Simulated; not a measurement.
**Sr3ReSb2: one candidate structure**

Aim: relax Sr3ReSb2 from this start, MAX phase (312) type (P6_3/mmc, No. 194), and see where it ends.

Computed with an electronic-structure code (DFT PBE, scalar-relativistic, plane waves, PAW, unless a step's input says otherwise).

1 further run of the same task is left out (it didn't finish).

## (1) The structure to begin with

It takes space group P6_3/mmc (No. 194, hexagonal). The conventional cell has a = 4.044 Å, b = 4.044 Å, c = 23.316 Å, α = 90.00°, β = 90.00°, γ = 120.00°. Sr (site symmetry -3m) is surrounded by 6 Sb at 2.88 Å. Sr (site symmetry 3m) is surrounded by 3 Sb at 2.76 Å and 3 Re at 3.56 Å. Re (site symmetry -6m2) has 6 Sr at 3.56 Å and 6 Re at 4.04 Å in its first shell of neighbours. Sb (site symmetry 3m) has 6 Sr at 2.76 to 2.88 Å in its first shell of neighbours.

Coordinates:

```
CELL_PARAMETERS angstrom
4.04409 0.00000 0.00000
-2.02204 3.50228 0.00000
0.00000 0.00000 23.31606
ATOMIC_POSITIONS crystal
Sr 0.00000 0.00000 0.50000
Sr 0.00000 0.00000 0.00000
Sr 0.33333 0.66667 0.36500
Sr 0.66667 0.33333 0.86500
Sr 0.66667 0.33333 0.63500
Sr 0.33333 0.66667 0.13500
Re 0.00000 0.00000 0.25000
Re 0.00000 0.00000 0.75000
Sb 0.33333 0.66667 0.92800
Sb 0.66667 0.33333 0.42800
Sb 0.66667 0.33333 0.07200
Sb 0.33333 0.66667 0.57200
```

## (2) A first look at the start

Contents of input.yaml:

```yaml
crystal:
  lattice:
    - [4.0440853469, 0.0, 0.0]
    - [-2.0220426735, 3.5022806455, 0.0]
    - [0.0, 0.0, 23.3160620978]
  atoms:
    - { symbol: Sr, position: [0.0, 0.0, 0.5] }
    - { symbol: Sr, position: [0.0, 0.0, 0.0] }
    - { symbol: Sr, position: [0.3333333333, 0.6666666667, 0.365] }
    - { symbol: Sr, position: [0.6666666667, 0.3333333333, 0.865] }
    - { symbol: Sr, position: [0.6666666667, 0.3333333333, 0.635] }
    - { symbol: Sr, position: [0.3333333333, 0.6666666667, 0.135] }
    - { symbol: Re, position: [0.0, 0.0, 0.25] }
    - { symbol: Re, position: [0.0, 0.0, 0.75] }
    - { symbol: Sb, position: [0.3333333333, 0.6666666667, 0.928] }
    - { symbol: Sb, position: [0.6666666667, 0.3333333333, 0.428] }
    - { symbol: Sb, position: [0.6666666667, 0.3333333333, 0.072] }
    - { symbol: Sb, position: [0.3333333333, 0.6666666667, 0.572] }
basis:
  ecutwfc: 420
kpoints:
  mp_grid: { grid: [6, 6, 1] }
hamiltonian:
  xc: pbe
scf:
  occupations: { method: gaussian, width: 0.1 }
  lower_state_search: "off"
output:
  forces: true
  stress: true
  eigenvalues: true
```

The run is started by

```sh
$ dft run input.yaml --threads 1 --pin off --max-ram 2560MiB --backend cpu --events-out ev --progress --plain --runs-dir out
```

The log of the run (excerpt; [...] marks lines left out):

```text
Warning: RAYON_NUM_THREADS=1 ignored (pool sized by the plan → 1); use --threads N
[...]
Pseudopotentials: kind: paw
Pseudopotential: Sr, paw, valence charge 10, recommended cutoff 420 eV (normal), Sr.paw
Pseudopotential: Re, paw, valence charge 15, recommended cutoff 420 eV (normal), Re.paw
Pseudopotential: Sb, paw, valence charge 15, recommended cutoff 420 eV (normal), Sb.paw
Functional definition: PBE
[...]
Crystal: 12 atoms, lattice volume = 330.238 Å³
Basis set: ecut = 420 eV, 6461 PW (Γ), exchange–correlation on 60×60×320 points (8 copies of the dense FFT grid, shifted against one another)
Bands: 90, of which v1, the nominal top of the filled ones, is band 75 counted from 1 (74 counted from 0)
Symmetry: 24 space group operations
Space group: P63/mmc (ITA 194), of the structure as read, at distance tolerance 6.9e-5 Å
k-points: 7 of 36
[...]
SCF iter   1: F=—  HF=-68922.401958 eV  |F-HF|=—  |Δ(HF+E_count)|=         —  Δρ=1.51e-2  dr2=8.60e0  ethr=1.77e-3  ⟨swp⟩=11.9  Hψ=3214  notcnv=0  defer=1
[...]
SCF iter   9: F=-68922.173034 eV  HF=-68922.173034 eV  |F-HF|=3.31e-8  |Δ(HF+E_count)|=   6.16e-8  Δρ=2.96e-6  dr2=6.86e-8  ethr=6.67e-11  ⟨swp⟩=13.3  Hψ=3251  notcnv=0
[...]
SCF converged after 9 iterations
Free energy (F): -68922.173034 eV
[...]
E sigma→0 (E₀):  -68922.097529 eV
Entropy (-TS):   -0.151008 eV (-12.584 meV/atom)
Fermi energy:    10.060160 eV
[...]
--- Forces (eV/Å), atoms counted from 1 ---
  atom   1  Sr     0.00000000    -0.00000000     0.00000000
  atom   2  Sr     0.00000000     0.00000000    -0.00000000
  atom   3  Sr     0.00000000    -0.00000000    -5.58585027
  atom   4  Sr    -0.00000000     0.00000000    -5.58585027
  atom   5  Sr    -0.00000000     0.00000000     5.58585027
  atom   6  Sr     0.00000000    -0.00000000     5.58585027
  atom   7  Re    -0.00000000     0.00000000     0.00000000
  atom   8  Re     0.00000000    -0.00000000     0.00000000
[...]
--- Stress (GPa, compression-positive) ---
       22.584361      -0.000000       0.000000
        0.000000      22.584361       0.000000
        0.000000       0.000000      23.777090
  P = ⅓ Tr σ = 22.9819 GPa (229.819 kbar)
--- Band table (eV; the first three rows and the last of 7) ---
[...]
```

It took 21 s on 1 thread of Arm Neoverse N1, shared host; peak memory 0.69 GiB.

From the probe: pressure 23.0 GPa, largest force 5.59 eV/Å, gap on this mesh none (metal). With stress or forces this large, a rough relaxation on a coarse mesh goes ahead of the careful one.

## (3) Coarse relaxation

input.yaml, as its differences from that of step 2:

```diff
@@ -31 +31,6 @@
   eigenvalues: true
+relax:
+  adjacent_minimum: "off"
+  f_tol: 0.04
+  max_steps: 70
+  cell: { stress_tol: 0.4 }
```

The run is started by

```sh
$ dft run input.yaml --threads 1 --pin off --max-ram 2560MiB --backend cpu --events-out ev --progress --plain --runs-dir out
```

The log of the run:

```text
Warning: RAYON_NUM_THREADS=1 ignored (pool sized by the plan → 1); use --threads N
Engine: dft, aarch64-unknown-linux-gnu
[... 5 set-up lines as earlier in the session ...]
  parameter kappa = 0.804
  parameter beta = 0.06672455060314922
  exchange = pbe_x(kappa = kappa, mu = beta*pi^2/3)
  correlation = pbe_c(beta = beta)
Crystal: 12 atoms, lattice volume = 330.238 Å³
Basis set: ecut = 420 eV, 6461 PW (Γ), exchange–correlation on 60×60×320 points (8 copies of the dense FFT grid, shifted against one another)
Bands: 90, of which v1, the nominal top of the filled ones, is band 75 counted from 1 (74 counted from 0)
[... 2 set-up lines as earlier in the session ...]
k-points: 7 of 36
Non-local potential: Sr, projectors of the file, l = 0: 3, l = 1: 2, l = 2: 2
Non-local potential: Re, projectors of the file, l = 0: 3, l = 1: 2, l = 2: 2, l = 3: 1
Non-local potential: Sb, projectors of the file, l = 0: 2, l = 1: 2, l = 2: 2, l = 3: 2
PAW form: soft (Blöchl's): semilocal exchange-correlation on the pseudo side does not see the compensation charge
PAW one-centre angular grid: Sr, 110 points (default); XC on 64 Gauss nodes
PAW one-centre angular grid: Re, 590 points (default); XC on 64 Gauss nodes
PAW one-centre angular grid: Sb, 590 points (default); XC on 64 Gauss nodes
Initial density: superposition of atomic densities (neutral atoms: chi_scale 0, normalization atom), corrected by the library's trained network
Initial wavefunctions: pseudopotential atomic-orbital guess
Functional: x = pbe(κ = 0.804, μ = 0.2195149727645171), c = pbe(β = 0.06672455060314922)
SCF iter   1: F=—  HF=-68922.401958 eV  |F-HF|=—  |Δ(HF+E_count)|=         —  Δρ=1.51e-2  dr2=8.60e0  ethr=1.77e-3  ⟨swp⟩=11.9  Hψ=3214  notcnv=0  defer=1
preconditioner: auto → Kerker (q_TF=auto, 2.392 Å⁻¹)  [metal: Δε(μ)=0.042 eV  Ē_g=10.523 eV  σ=0.100 eV  W_gap=0.23  n_scr=82 (ndim 8)  ℏωp=18.5 eV  f_vac=0.000  D(μ)=30.27/eV (n_scr^D=396)]
SCF iter   2: F=—  HF=-68922.240386 eV  |F-HF|=—  |Δ(HF+E_count)|=   1.62e-1  Δρ=6.25e-3  dr2=2.15e0  ethr=1.77e-3  ⟨swp⟩=1.0  Hψ=728  notcnv=0  defer=1
SCF iter   3: F=—  HF=-68922.180109 eV  |F-HF|=—  |Δ(HF+E_count)|=   6.03e-2  Δρ=2.64e-3  dr2=1.26e-1  ethr=1.43e-3  ⟨swp⟩=1.0  Hψ=593  notcnv=0  defer=1
SCF iter   4: F=—  HF=-68922.173692 eV  |F-HF|=—  |Δ(HF+E_count)|=   6.42e-3  Δρ=1.07e-3  dr2=1.04e-2  ethr=8.38e-5  ⟨swp⟩=1.0  Hψ=593  notcnv=0  defer=1
SCF iter   5: F=—  HF=-68922.172875 eV  |F-HF|=—  |Δ(HF+E_count)|=   8.16e-4  Δρ=3.76e-4  dr2=1.49e-3  ethr=6.91e-6  ⟨swp⟩=2.0  Hψ=727  notcnv=0  defer=1
SCF iter   6: F=—  HF=-68922.172832 eV  |F-HF|=—  |Δ(HF+E_count)|=   4.33e-5  Δρ=1.02e-4  dr2=6.25e-5  ethr=9.93e-7  ⟨swp⟩=1.0  Hψ=593  notcnv=0  defer=1
SCF iter   7: F=—  HF=-68922.173034 eV  |F-HF|=—  |Δ(HF+E_count)|=   2.02e-4  Δρ=2.40e-5  dr2=4.69e-6  ethr=4.16e-8  ⟨swp⟩=2.0  Hψ=820  notcnv=0  defer=29
SCF iter   8: F=—  HF=-68922.173034 eV  |F-HF|=—  |Δ(HF+E_count)|=   3.82e-7  Δρ=9.03e-6  dr2=5.15e-7  ethr=3.13e-9  ⟨swp⟩=2.0  Hψ=1022  notcnv=0  defer=31
SCF iter   9: F=-68922.173034 eV  HF=-68922.173034 eV  |F-HF|=3.32e-8  |Δ(HF+E_count)|=   6.19e-8  Δρ=2.96e-6  dr2=6.86e-8  ethr=6.67e-11  ⟨swp⟩=13.3  Hψ=3251  notcnv=0
SCF 1 converged in 9 iterations: F = -68922.173034 eV  dr2 = 6.86e-8
relax step   1: F+E_penalty+E_count = -68922.17303354 eV  Δ(F+E_penalty+E_count) = +0.000e0 eV  max|allowed force component| = 5.586e0 eV/Å  Δτ_max = 0.0000 Å  P = +22.982 GPa  Ω = 330.238 Å³  (9 SCF iters, dr2 threshold 1.00e-7 eV, accepted)
[... from here on, the SCF cycles and remarks between the steps are left out ...]
relax step   2: F+E_penalty+E_count = -68929.04716707 eV  Δ(F+E_penalty+E_count) = -6.874e0 eV  max|allowed force component| = 2.824e0 eV/Å  Δτ_max = 0.1949 Å  P = +10.348 GPa  Ω = 365.580 Å³  energy of the carried Pulay correction = -5.176e-3 eV  (9 SCF iters, dr2 threshold 1.20e-6 eV, accepted)
relax step   3: F+E_penalty+E_count = -68932.01735591 eV  Δ(F+E_penalty+E_count) = -2.970e0 eV  max|allowed force component| = 1.642e0 eV/Å  Δτ_max = 0.1947 Å  P = +4.727 GPa  Ω = 387.268 Å³  energy of the carried Pulay correction = -8.101e-3 eV  (10 SCF iters, dr2 threshold 1.20e-6 eV, accepted)
relax step   4: F+E_penalty+E_count = -68933.68412392 eV  Δ(F+E_penalty+E_count) = -1.667e0 eV  max|allowed force component| = 9.253e-1 eV/Å  Δτ_max = 0.1946 Å  P = +1.693 GPa  Ω = 399.183 Å³  energy of the carried Pulay correction = -9.635e-3 eV  (10 SCF iters, dr2 threshold 1.20e-6 eV, accepted)
relax step   5: F+E_penalty+E_count = -68934.66372803 eV  Δ(F+E_penalty+E_count) = -9.796e-1 eV  max|allowed force component| = 3.322e-1 eV/Å  Δτ_max = 0.1948 Å  P = +0.260 GPa  Ω = 399.916 Å³  energy of the carried Pulay correction = -9.728e-3 eV  (12 SCF iters, dr2 threshold 1.20e-6 eV, accepted)
relax step   6: F+E_penalty+E_count = -68935.11736197 eV  Δ(F+E_penalty+E_count) = -4.536e-1 eV  max|allowed force component| = 2.640e-2 eV/Å  Δτ_max = 0.1173 Å  P = -0.595 GPa  Ω = 396.392 Å³  energy of the carried Pulay correction = -9.280e-3 eV  (12 SCF iters, dr2 threshold 1.20e-6 eV, accepted)
relax step   7: F+E_penalty+E_count = -68935.27884261 eV  Δ(F+E_penalty+E_count) = -1.615e-1 eV  max|allowed force component| = 1.532e-1 eV/Å  Δτ_max = 0.0536 Å  P = -1.246 GPa  Ω = 388.558 Å³  energy of the carried Pulay correction = -8.270e-3 eV  (11 SCF iters, dr2 threshold 1.20e-6 eV, accepted)
relax step   8: F+E_penalty+E_count = -68935.33803999 eV  Δ(F+E_penalty+E_count) = -5.920e-2 eV  max|allowed force component| = 1.249e-1 eV/Å  Δτ_max = 0.0081 Å  P = -0.134 GPa  Ω = 376.562 Å³  energy of the carried Pulay correction = -6.680e-3 eV  (7 SCF iters, dr2 threshold 1.20e-6 eV, accepted)
relax step   9: F+E_penalty+E_count = -68935.35523024 eV  Δ(F+E_penalty+E_count) = -1.719e-2 eV  max|allowed force component| = 5.176e-2 eV/Å  Δτ_max = 0.0388 Å  P = -0.008 GPa  Ω = 373.338 Å³  energy of the carried Pulay correction = -6.243e-3 eV  (8 SCF iters, dr2 threshold 9.75e-7 eV, accepted)
relax step  10: F+E_penalty+E_count = -68935.35637053 eV  Δ(F+E_penalty+E_count) = -1.140e-3 eV  max|allowed force component| = 7.769e-3 eV/Å  Δτ_max = 0.0099 Å  P = +0.005 GPa  Ω = 373.394 Å³  energy of the carried Pulay correction = -6.251e-3 eV  (8 SCF iters, dr2 threshold 1.67e-7 eV, accepted)
relax step  11: F+E_penalty+E_count = -68935.53158390 eV  Δ(F+E_penalty+E_count) = -1.752e-1 eV  max|allowed force component| = 6.075e-3 eV/Å  Δτ_max = 0.0000 Å  P = +0.726 GPa  Ω = 373.394 Å³  stress off target by 1.95e0 GPa  SCF on the basis re-selected at this cell (its energy is not comparable with the rows above)  (7 SCF iters)
relax step  12: F+E_penalty+E_count = -68935.59542013 eV  Δ(F+E_penalty+E_count) = -6.384e-2 eV  max|allowed force component| = 2.159e-2 eV/Å  Δτ_max = 0.0097 Å  P = +0.309 GPa  Ω = 372.408 Å³  energy of the carried Pulay correction = +2.493e-4 eV  (7 SCF iters, dr2 threshold 1.20e-6 eV, accepted)
relax step  13: F+E_penalty+E_count = -68935.60665820 eV  Δ(F+E_penalty+E_count) = -1.124e-2 eV  max|allowed force component| = 3.458e-2 eV/Å  Δτ_max = 0.0101 Å  P = +0.102 GPa  Ω = 372.238 Å³  energy of the carried Pulay correction = +3.350e-4 eV  (7 SCF iters, dr2 threshold 1.20e-6 eV, accepted)
relax step  14: F+E_penalty+E_count = -68935.60633140 eV  Δ(F+E_penalty+E_count) = +3.268e-4 eV  max|allowed force component| = 3.456e-2 eV/Å  Δτ_max = 0.0000 Å  P = +0.103 GPa  Ω = 372.238 Å³  stress off target by 2.14e-1 GPa  SCF on the basis re-selected at this cell (its energy is not comparable with the rows above)  (6 SCF iters)
basis re-selected at this cell: Δ(F+E_penalty+E_count) = +3.268e-4 eV, ΔP = +0.001 GPa vs the last step (what re-selecting the basis moved, of the pressure what is left beyond the Pulay correction that the steps carried, after the strain that the cell walked since its last selection, with what the two solves' SCF thresholds leave and, on support functions, any second-order correction that the steps lacked; it is no measure of the basis error at this ecutwfc). This SCF's stress stands 2.14e-1 GPa from its target on what of the cell is left free (relax.cell.stress_tol is 4.00e-1 GPa) and its largest allowed force component is 3.46e-2 eV/Å (relax.f_tol is 4.00e-2 eV/Å): within both
SCF converged after 6 iterations
Free energy (F): -68935.606331 eV
Harris-Foulkes:  -68935.606331 eV  (|F-HF|=2.91e-10)
Internal energy: -68935.477026 eV  (E = F + TS)
E sigma→0 (E₀):  -68935.541679 eV
Entropy (-TS):   -0.129305 eV (-10.775 meV/atom)
Fermi energy:    9.481491 eV
--- Per-component energies (eV) ---
  E_band       = -1698.795227
  E_kinetic    = 3371.427127
  E_local      = -13376.981912  (includes V_loc(G=0)·N_el)
  E_nonlocal   = 2773.077394
  E_hartree    = 4999.738250
  E_xc         = -2391.624867
  E_vxc        = -1952.974184  (∫ρ·V_xc dr)
  E_paw        = -51791.197998  (= ΣΔE_a)
  E_vpaw       = -2512.819049  (= ΣTr[D̂ρ^β])
  E_aug_tail   = -0.000165  (compensation charges beyond the density's cutoff)
  E_ewald      = -12519.914856
  E_smearing   = -0.129305  (= −TS)
  E_closure    = 0.000000  (closes the sum)
  Σ components = -68935.606331   (vs F -68935.606331, Δ=0.00e0)
--- Forces (eV/Å), atoms counted from 1 ---
  atom   1  Sr    -0.00000000    -0.00000000     0.00000000
  atom   2  Sr     0.00000000     0.00000000    -0.00000000
  atom   3  Sr     0.00000000     0.00000000     0.02295214
  atom   4  Sr    -0.00000000     0.00000000     0.02295214
  atom   5  Sr    -0.00000000    -0.00000000    -0.02295214
  atom   6  Sr     0.00000000    -0.00000000    -0.02295214
  atom   7  Re    -0.00000000    -0.00000000     0.00000000
  atom   8  Re     0.00000000     0.00000000     0.00000000
  atom   9  Sb    -0.00000000    -0.00000000    -0.03455984
  atom  10  Sb     0.00000000     0.00000000    -0.03455984
  atom  11  Sb     0.00000000     0.00000000     0.03455984
  atom  12  Sb    -0.00000000    -0.00000000     0.03455984
  max |Σ_I F_I| component: 1.39e-17 eV/Å
--- Stress (GPa, compression-positive) ---
        0.047452      -0.000000       0.000000
       -0.000000       0.047452       0.000000
        0.000000       0.000000       0.213922
  P = ⅓ Tr σ = 0.1029 GPa (1.029 kbar)
--- Band table (eV; the first three rows and the last of 7) ---
  k-point 0: bands = ["-69.4482", "-69.4482", "-31.4139", "-31.4139", "-31.4139", "-31.4139", "-31.1554", "-31.1554", "-26.2282", "-26.2282", "-25.3636", "-25.3636", "-25.3575", "-25.3575", "-19.2436", "-19.2436", "-19.2436", "-19.2436", "-19.2436", "-19.2436", "-19.2436", "-19.2436", "-19.1422", "-19.1422", "-19.1421", "-19.1421", "-19.1421", "-19.1421", "-19.1421", "-19.1421", "-19.1074", "-19.1074", "-19.1072", "-19.1072", "-8.3267", "-8.3266", "-8.1008", "-8.1008", "-8.1008", "-8.1008", "-7.4876", "-7.4868", "-7.4132", "-7.4124", "-7.2518", "-7.2518", "-7.2518", "-7.2518", "-7.2514", "-7.2514", "-7.2514", "-7.2514", "-0.5508", "-0.5452", "-0.2425", "-0.2355", "5.0420", "5.2670", "5.5851", "6.1565", "6.6387", "7.1468", "8.0089", "8.3656", "8.4089", "9.1481", "9.1481", "9.1481", "9.1481", "9.3374", "9.4935", "9.4935", "9.4951", "9.4951", "10.0114", "10.5623", "10.9283", "10.9283", "10.9716", "10.9716", "11.5678", "11.5678", "11.6767", "11.6767", "12.0683", "12.2152", "12.8003", "12.8003", "13.0101", "13.0101"]
[... 3 lines left out ...]
--- Relaxed structure (12 steps of the walk, 12 accepted, 2 SCFs on fresh bases) ---
  F+E_penalty+E_count = -68935.60633140 eV   max|allowed force component| = 3.456e-2 eV/Å   (the final SCF, on the basis selected at the relaxed cell)
  cell:  # Å, volume = 372.2381 Å³
    - [3.7995119668456367, 2.7121487643722236e-11, 0.0]
    - [-1.8997559834463065, 3.290473885257738, 0.0]
    - [0.0, 0.0, 29.773818230579817]
  atoms:
    - { symbol: Sr, position: [6.683093672512359e-34, 2.451670365028101e-34, 0.5] }
    - { symbol: Sr, position: [-2.620660994706597e-34, -3.8035259869298843e-34, 2.2823861254792006e-19] }
    - { symbol: Sr, position: [0.33333333333333337, 0.6666666666666667, 0.32503011219739397] }
    - { symbol: Sr, position: [0.6666666666666665, 0.3333333333333333, 0.825030112197394] }
    - { symbol: Sr, position: [0.6666666666666665, 0.3333333333333333, 0.674969887802606] }
    - { symbol: Sr, position: [0.33333333333333337, 0.6666666666666667, 0.17496988780260606] }
    - { symbol: Re, position: [-7.717787316737765e-33, 1.6016052198702927e-33, 0.25] }
    - { symbol: Re, position: [6.85452432346246e-33, -2.6853809980728476e-33, 0.75] }
    - { symbol: Sb, position: [0.33333333333333337, 0.6666666666666667, 0.9154185270083248] }
    - { symbol: Sb, position: [0.6666666666666665, 0.3333333333333333, 0.4154185270083249] }
    - { symbol: Sb, position: [0.6666666666666665, 0.3333333333333333, 0.0845814729916753] }
    - { symbol: Sb, position: [0.33333333333333337, 0.6666666666666667, 0.5845814729916752] }
```

Run time: 6.4 min. Hardware: 1 thread of Arm Neoverse N1, shared host; peak memory 0.79 GiB.

The steps of the relaxation:

```
step  E - E(step 1) (eV/cell)  largest force component (eV/Å)  pressure (GPa)  volume (Å³)
   1                   0.0000                          5.5858           22.98       330.24
   2                  -6.8741                          2.8242           10.35       365.58
   3                  -9.8443                          1.6425            4.73       387.27
   4                 -11.5111                          0.9253            1.69       399.18
   5                 -12.4907                          0.3322            0.26       399.92
   6                 -12.9443                          0.0264           -0.59       396.39
   7                 -13.1058                          0.1532           -1.25       388.56
   8                 -13.1650                          0.1249           -0.13       376.56
   9                 -13.1822                          0.0518           -0.01       373.34
  10                 -13.1833                          0.0078            0.00       373.39
  11                 -13.3585                          0.0061            0.73       373.39
  12                 -13.4224                          0.0216            0.31       372.41
  13                 -13.4336                          0.0346            0.10       372.24
  14                 -13.4333                          0.0346            0.10       372.24
```

Step 1 is the start. Steps 11, 14 each repeat the geometry before them on a plane-wave basis chosen anew, so the energy can jump there without any move.

|  | before | after | change |
| --- | --- | --- | --- |
| a (Å) | 4.044 | 3.800 | -6.0 % |
| b (Å) | 4.044 | 3.800 | -6.0 % |
| c (Å) | 23.316 | 29.774 | +27.7 % |
| volume (Å³/atom) | 27.52 | 31.02 | +12.7 % |
| shortest distance (Å) | 2.758 | 3.131 | +13.5 % |
| space group (0.01 Å) | P6_3/mmc | P6_3/mmc | same |

Forces and stress were held to the start's 24 operations: a distortion of lower symmetry was not tested.

(Continued in part 2 of 2.)
